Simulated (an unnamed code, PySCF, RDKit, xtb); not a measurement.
# C2BO−: from the formula to a structure, part 2 of 2

Task: start from the formula C2BO− (charge -1), draw up candidate structures, narrow them down in stages, and characterise the one that lies lowest at 298.15 K.

xtb, the unnamed code and PySCF; isolated molecules.

## 13. Density, orbitals and dipole (PBE0/def2-TZVPD)

Contents of input.yaml:

```yaml
crystal:
  periodic: [false, false, false]
  atoms:
    - symbol: C
      position_ang: [0.000000, 0.000000, -0.718610]
    - symbol: C
      position_ang: [0.000000, 0.000000, -1.976067]
    - symbol: B
      position_ang: [0.000000, 0.000000, 0.731482]
    - symbol: O
      position_ang: [0.000000, 0.000000, 1.963195]
basis:
  gaussian:
    orbitals: def2-TZVPD
hamiltonian:
  xc: pbe0
total_charge: -1
output:
  forces: true
  orbitals: {seedname: orbitals}
```

On the command line:

```sh
dft run input.yaml --threads 1 --pin off --max-ram 2610MiB --events-out events.jsonl --progress --plain --runs-dir runs
```

The log of the run (excerpt; [...] marks lines left out):

```text
Warning: RAYON_NUM_THREADS=1 ignored (pool sized by the plan → 1); use --threads N
Functional definition: PBE0
  name "PBE0"
[...]
697 factors; their error is unknown
[...]
mean field -4793.52496562 eV, -176.1587933186 hartree, gradient 4.8e-5 eV, S^2 0.000000; 0 other end points of the search recorded, 0 dependent functions left out
[...]
reference -4793.52499918 eV, -176.1587945518 hartree; 13, 13 occupied and 138, 138 virtual orbitals, 697 factors
Total energy: -4793.52499918 eV, -176.1587945518 hartree
Atom 0 at     0.000000     0.000000    -0.718610 Å, force     0.000000    -0.000000    -0.616716 eV/Å
Atom 1 at     0.000000     0.000000    -1.976067 Å, force     0.000000    -0.000000     0.744251 eV/Å
Atom 2 at     0.000000     0.000000     0.731482 Å, force    -0.000000     0.000000     0.203192 eV/Å
Atom 3 at     0.000000     0.000000     1.963195 Å, force    -0.000000    -0.000000    -0.330727 eV/Å
Dipole moment:     0.000000     0.000000     0.700086 e Å
```

It took 9.6 s on 1 thread of AMD EPYC (Zen 3), shared host; peak memory 0.22 GiB.

## 14. Frequencies after a tight-binding relaxation (GFN2-xTB)

Contents of start.xyz:

```xyz
4
c965
C      0.000000     0.000000    -0.718610
C      0.000000     0.000000    -1.976067
B      0.000000     0.000000     0.731482
O      0.000000     0.000000     1.963195
```

On the command line:

```sh
xtb start.xyz --gfn 2 --ohess tight --chrg -1
```

The log of the run (excerpt; [...] marks lines left out):

```text
* xtb version 6.7.1
[...]
          :  # basis functions                  16          :
[...]
          :  # electrons                        18          :
[...]
          :  Hamiltonian                  GFN2-xTB          :
[...]
          :  net charge                         -1          :
          :  unpaired electrons                  0          :
[...]
   *** convergence criteria satisfied after 14 iterations ***
[...]
   *** GEOMETRY OPTIMIZATION CONVERGED AFTER 4 ITERATIONS ***
[...]
   *** convergence criteria satisfied after 3 iterations ***
[...]
         ::                     SUMMARY                     ::
         :::::::::::::::::::::::::::::::::::::::::::::::::::::
         :: total energy              -9.696805182014 Eh    ::
         :: gradient norm              0.000247530731 Eh/a0 ::
         :: HOMO-LUMO gap              3.927845919181 eV    ::
         ::.................................................::
         :: SCC energy                -9.847550679041 Eh    ::
         :: -> isotropic ES            0.195988448955 Eh    ::
         :: -> anisotropic ES          0.008461063848 Eh    ::
         :: -> anisotropic XC          0.003493412656 Eh    ::
         :: -> dispersion             -0.002016398197 Eh    ::
         :: repulsion energy           0.150745497027 Eh    ::
         :: add. restraining           0.000000000000 Eh    ::
         :: total charge              -1.000000000000 e     ::
         :::::::::::::::::::::::::::::::::::::::::::::::::::::
[...]
         9        2.0000           -0.0981581              -2.6710 (HOMO)
        10                          0.0461877               1.2568 (LUMO)
[...]
     #   Z          covCN         q      C6AA      α(0)
     1   6 C        1.887    -0.271    39.358    10.132
     2   6 C        0.981    -0.424    52.096    12.123
     3   5 B        1.695     0.316    35.179    12.499
     4   8 O        0.789    -0.621    26.682     6.924
[...]
molecular dipole:
                 x           y           z       tot (Debye)
 q only:        0.000       0.000       0.087
   full:        0.000       0.000       0.733       1.862
molecular quadrupole (traceless):
[...]
          | TOTAL ENERGY               -9.696805182014 Eh   |
          | TOTAL ENTHALPY             -9.678002588913 Eh   |
          | TOTAL FREE ENERGY          -9.706637999189 Eh   |
          | GRADIENT NORM               0.000247490198 Eh/α |
[...]
```

## 15. Electronic excitations (TD-B3LYP/def2-SVPD)

An in-house driver calls PySCF's response routines at TD-B3LYP/def2-SVPD; it has no typed input.

The log of the run:

```text
coarse grid: 4344 points
cycle   1  E = -175.9826255097  dE =  3.617e-01  |g| = 8.640e-01  |ddm| = 5.281e+00
cycle   2  E = -175.3292914500  dE =  6.533e-01  |g| = 1.950e+00  |ddm| = 3.057e+00
cycle   3  E = -176.1240232698  dE = -7.947e-01  |g| = 2.867e-01  |ddm| = 1.519e+00
cycle   4  E = -176.1466276232  dE = -2.260e-02  |g| = 1.040e-01  |ddm| = 8.984e-01
cycle   5  E = -176.1480373930  dE = -1.410e-03  |g| = 8.433e-02  |ddm| = 2.517e-01
cycle   6  E = -176.1500009735  dE = -1.964e-03  |g| = 1.052e-02  |ddm| = 9.424e-02
cycle   7  E = -176.1500307488  dE = -2.978e-05  |g| = 1.990e-03  |ddm| = 2.234e-02
cycle   8  E = -176.1500318100  dE = -1.061e-06  |g| = 2.040e-04  |ddm| = 3.828e-03
final grid: 44832 points
cycle   9  E = -176.1920014665  dE = -1.708e-05  |g| = 4.052e-03  |ddm| = 6.265e-02
cycle  10  E = -176.1919874436  dE =  1.402e-05  |g| = 9.251e-03  |ddm| = 1.047e-02
cycle  11  E = -176.1920048717  dE = -1.743e-05  |g| = 4.062e-04  |ddm| = 7.266e-03
cycle  12  E = -176.1920048957  dE = -2.401e-08  |g| = 2.620e-04  |ddm| = 8.965e-04
cycle  13  E = -176.1920049078  dE = -1.202e-08  |g| = 1.323e-04  |ddm| = 3.647e-04
cycle  14  E = -176.1920049126  dE = -4.828e-09  |g| = 3.357e-05  |ddm| = 2.383e-04
cycle  15  E = -176.1920049129  dE = -3.465e-10  |g| = 3.053e-06  |ddm| = 6.559e-05
converged SCF energy = -176.1920049129

Static polarisability (au): isotropic 50.021, principal 36.441 36.441 77.180

Singlet excitations
state   eV       nm        f      main configurations
  1   4.9789    249.0   0.00000   H-2->L+2 0.42, H-1->L+1 0.42
  2   5.1315    241.6   0.00000   H-1->L+1 0.46, H-2->L+2 0.46
  3   5.1315    241.6   0.00000   H-2->L+1 0.46, H-1->L+2 0.46
  4   5.2624    235.6   0.00729   H-2->L 0.56, H-1->L 0.43
  5   5.2624    235.6   0.00729   H-1->L 0.56, H-2->L 0.43
  6   5.2901    234.4   0.00001   H->L 0.99
  7   5.4341    228.2   0.01728   H->L+2 0.98
  8   5.4341    228.2   0.01728   H->L+1 0.98

Triplet excitations (Tamm-Dancoff, eV): 4.1885 4.2501 4.2501
```

The roots found:

| excited state | energy (eV) | strength |
| --- | --- | --- |
| 1 | 4.979 | 0.0000 |
| 2 | 5.131 | 0.0000 |
| 3 | 5.131 | 0.0000 |
| 4 | 5.262 | 0.0073 |
| 5 | 5.262 | 0.0073 |
| 6 | 5.290 | 0.0000 |
| 7 | 5.434 | 0.0173 |
| 8 | 5.434 | 0.0173 |

## 16. NMR shieldings (GIAO PBE0/pcSseg-1)

An in-house driver calls PySCF's response routines at GIAO PBE0/pcSseg-1; it has no typed input.

The log of the run:

```text
coarse grid: 4344 points
cycle   1  E = -175.8915063024  dE =  3.732e-01  |g| = 8.323e-01  |ddm| = 1.994e+00
cycle   2  E = -175.4619517819  dE =  4.296e-01  |g| = 1.682e+00  |ddm| = 1.655e+00
cycle   3  E = -176.0195137564  dE = -5.576e-01  |g| = 2.477e-01  |ddm| = 1.044e+00
cycle   4  E = -176.0359140850  dE = -1.640e-02  |g| = 7.086e-02  |ddm| = 3.236e-01
cycle   5  E = -176.0366704568  dE = -7.564e-04  |g| = 5.100e-02  |ddm| = 9.592e-02
cycle   6  E = -176.0373612408  dE = -6.908e-04  |g| = 1.049e-02  |ddm| = 4.208e-02
cycle   7  E = -176.0373890501  dE = -2.781e-05  |g| = 1.579e-03  |ddm| = 9.947e-03
cycle   8  E = -176.0373896365  dE = -5.864e-07  |g| = 1.129e-04  |ddm| = 1.503e-03
final grid: 44832 points
cycle   9  E = -176.0729575294  dE =  1.432e-06  |g| = 1.116e-02  |ddm| = 1.586e-02
cycle  10  E = -176.0728699627  dE =  8.757e-05  |g| = 2.392e-02  |ddm| = 2.007e-02
cycle  11  E = -176.0729816510  dE = -1.117e-04  |g| = 5.858e-04  |ddm| = 1.350e-02
cycle  12  E = -176.0729816790  dE = -2.807e-08  |g| = 4.880e-04  |ddm| = 6.913e-04
cycle  13  E = -176.0729817374  dE = -5.836e-08  |g| = 1.231e-04  |ddm| = 4.145e-04
cycle  14  E = -176.0729817416  dE = -4.171e-09  |g| = 3.411e-05  |ddm| = 1.696e-04
cycle  15  E = -176.0729817419  dE = -3.366e-10  |g| = 7.709e-06  |ddm| = 2.824e-05
converged SCF energy = -176.0729817419

GIAO shielding tensors (ppm)
atom      isotropic    diamagn.    paramagn.     s11        s22        s33       span
  0 C       99.096     259.431    -160.335      4.874      4.874    287.540    282.666
  1 C      -74.944     276.225    -351.169   -250.671   -250.671    276.509    527.180
  2 B       96.069     207.163    -111.094     31.832     31.832    224.542    192.709
  3 O      140.252     398.446    -258.194      3.449      3.449    413.858    410.409
```

Isotropic shieldings, averaged over atoms that the bond graph makes equivalent (absolute, not shifts):

| atoms | shielding (ppm) |
| --- | --- |
| C1 | 99.1 |
| C2 | -74.9 |
| B3 | 96.1 |
| O4 | 140.3 |

## 17. One electron fewer at the same geometry (PBE0/def2-TZVPD)

Contents of input.yaml:

```yaml
basis:
  gaussian:
    orbitals: def2-TZVPD
crystal:
  periodic: [false, false, false]
  atoms:
    - symbol: C
      position_ang: [0.000000, 0.000000, -0.718610]
    - symbol: C
      position_ang: [0.000000, 0.000000, -1.976067]
    - symbol: B
      position_ang: [0.000000, 0.000000, 0.731482]
    - symbol: O
      position_ang: [0.000000, 0.000000, 1.963195]
magnetization:
  spin_polarized: true
  initial_magnetization: 1
hamiltonian:
  xc: {name: PBE0}
```

On the command line:

```sh
dft run input.yaml --threads 1 --pin off --max-ram 2610MiB --events-out events.jsonl --progress --plain --runs-dir runs
```

The log of the run:

```text
Warning: RAYON_NUM_THREADS=1 ignored (pool sized by the plan → 1); use --threads N
[... 2 set-up lines as earlier in the session ...]
  parameter a = 0.25
  parameter kappa = 0.804
  parameter beta = 0.06672455060314922
  exchange = (1 - a)*pbe_x(kappa = kappa, mu = beta*pi^2/3) + a*exact_x
  correlation = pbe_c(beta = beta)
697 factors; their error is unknown
mean field evaluation 1: about -4780.8514 eV, gradient 4.6e1 eV
mean field evaluation 2: about -4697.6209 eV, gradient 1.3e2 eV
mean field evaluation 4: about -4789.0027 eV, gradient 4.9e0 eV
mean field evaluation 8: about -4789.1433 eV, gradient 2.7e-1 eV
mean field evaluation 16: about -4789.1675 eV, gradient 1.9e-3 eV
mean field evaluation 32: about -4788.4397 eV, gradient 9.1e0 eV
mean field -4789.16750602 eV, -175.9986596320 hartree, gradient 1.6e-5 eV, S^2 0.817439; 1 other end points of the search recorded, 0 dependent functions left out
reference -4789.16754048 eV, -175.9986608983 hartree; 13, 12 occupied and 138, 139 virtual orbitals, 697 factors
Total energy: -4789.16754048 eV, -175.9986608983 hartree
```

It took 31 s on 1 thread of AMD EPYC (Zen 3), shared host; peak memory 0.34 GiB.

Difference from the parent: 4.36 eV.

## 18. The triplet at the same geometry (PBE0/def2-TZVPD)

Contents of input.yaml:

```yaml
crystal:
  periodic: [false, false, false]
  atoms:
    - {symbol: C, position_ang: [0.000000, 0.000000, -0.718610]}
    - {symbol: C, position_ang: [0.000000, 0.000000, -1.976067]}
    - {symbol: B, position_ang: [0.000000, 0.000000, 0.731482]}
    - {symbol: O, position_ang: [0.000000, 0.000000, 1.963195]}
basis:
  gaussian:
    orbitals: def2-TZVPD
hamiltonian:
  xc: pbe0
magnetization:
  spin_polarized: true
  initial_magnetization: 2
total_charge: -1
```

On the command line:

```sh
dft run input.yaml --threads 1 --pin off --max-ram 2610MiB --events-out events.jsonl --progress --plain --runs-dir runs
```

The log of the run (excerpt; [...] marks lines left out):

```text
Warning: RAYON_NUM_THREADS=1 ignored (pool sized by the plan → 1); use --threads N
[... 2 set-up lines as earlier in the session ...]
[...]
697 factors; their error is unknown
[...]
mean field -4789.31885898 eV, -176.0042217506 hartree, gradient 3.0e-6 eV, S^2 2.039906; 10 other end points of the search recorded, 0 dependent functions left out
reference -4789.31888988 eV, -176.0042228863 hartree; 14, 12 occupied and 137, 139 virtual orbitals, 697 factors
Total energy: -4789.31888988 eV, -176.0042228863 hartree
```

Wall time 2.9 min (1 thread of AMD EPYC (Zen 3), shared host); peak memory 0.37 GiB.

It lies 4.21 eV above the singlet.

## 19. Stability of the closed-shell solution (PBE0/def2-SVP)

Contents of calc.py:

```python
# [C-]#CB=O
from pyscf import gto, dft

system = gto.M(
    atom=[
    ('C', (0.000000, 0.000000, -0.718610)),
    ('C', (0.000000, 0.000000, -1.976067)),
    ('B', (0.000000, 0.000000, 0.731482)),
    ('O', (0.000000, 0.000000, 1.963195)),
],
    basis='def2-svp',
    max_memory=1860,
    verbose=3,
    charge=-1,
)

mf = dft.RKS(system, xc='pbe0')
mf = mf.density_fit(auxbasis='def2-universal-jkfit')
mf.max_cycle = 100
mf.grids.level = 3
mf.kernel()
if not mf.converged:
    mf = mf.newton().run(mf.mo_coeff, mf.mo_occ)

energy = mf.e_tot
print(f'total energy: {energy:.8f} hartree')
mo_i, mo_e, stable_i, stable_e = mf.stability(internal=True, external=True, return_status=True)
print('stable: internal', stable_i, 'external', stable_e)
```

On the command line:

```sh
OMP_NUM_THREADS=1 python calc.py
```

The log of the run:

```text
converged SCF energy = -175.948880132944
total energy: -175.94888013 hartree
<class 'pyscf.df.df_jk.DFRKS'> wavefunction is stable in the internal stability analysis
<class 'pyscf.df.df_jk.DFRKS'> wavefunction is stable in the real -> complex stability analysis
<class 'pyscf.df.df_jk.DFRKS'> wavefunction is stable in the RHF/RKS -> UHF/UKS stability analysis
stable: internal True external True
```

## 20. Outcome

What follows sums up all 2 parts.

```
                                                               quantity                                                                   value
                                                 lowest structure found                                                 [C-]#CB=O, singlet, C∞v
                                                          next finalist                      [B][C][C][O] ‡, singlet, 53.6 kcal/mol higher in G
                              share at equilibrium, among the finalists                                                                 100.0 %
                                                                 funnel  21 starts, 7 minima at GFN2-xTB, 7 screening runs, 3 relaxed, 3 ranked
      harmonic wavenumbers, lowest and highest (B3LYP-D3(BJ)/def2-SVPD)                                                       207 and 2129 cm⁻¹
                                    rotational constants, same geometry                                                              0.141 cm⁻¹
                                          HOMO energy (PBE0/def2-TZVPD)                                                                -2.42 eV
                                          LUMO energy (PBE0/def2-TZVPD)                                                                 3.59 eV
HOMO–LUMO gap (to an unbound level, set by the basis) (PBE0/def2-TZVPD)                                                                 6.01 eV
                                 lowest excitation (TD-B3LYP/def2-SVPD)                                                     4.98 eV (f = 0.000)
                    lowest triplet excitation, same level, Tamm-Dancoff                                                                 4.19 eV
                                             vertical detachment energy                                                                 4.36 eV
                                          vertical triplet less singlet                                                                +4.21 eV
```

In words: The lowest structure found is `[C-]#CB=O`. Among the finalists first place is clear (53.6 kcal/mol); structures outside the list aren't covered. GFN2-xTB, HF/STO-3G, r2SCAN-D4/def2-SVPD, B3LYP-D3(BJ)/def2-SVPD, HF/def2-TZVPPD and MP2/def2-TZVPPD already put its bonding pattern lowest among the structures in one piece. A large T1 diagnostic among the finalists warns that one reference determinant may not suffice. It concerns: the winner; the finalist [B][C][C][O] ‡ (singlet); the finalist [C+]#[B-][C-]=O (singlet). In an anion, excitations above the detachment energy lie in the continuum and hang on the basis, so they needn't be bound states. Lowest found is not proven lowest: the search is finite, and each finalist counts with one conformer.

‡ marks the bonded skeleton alone, with all bonds drawn single: no Lewis structure was assigned that passes a check against the bond lengths.
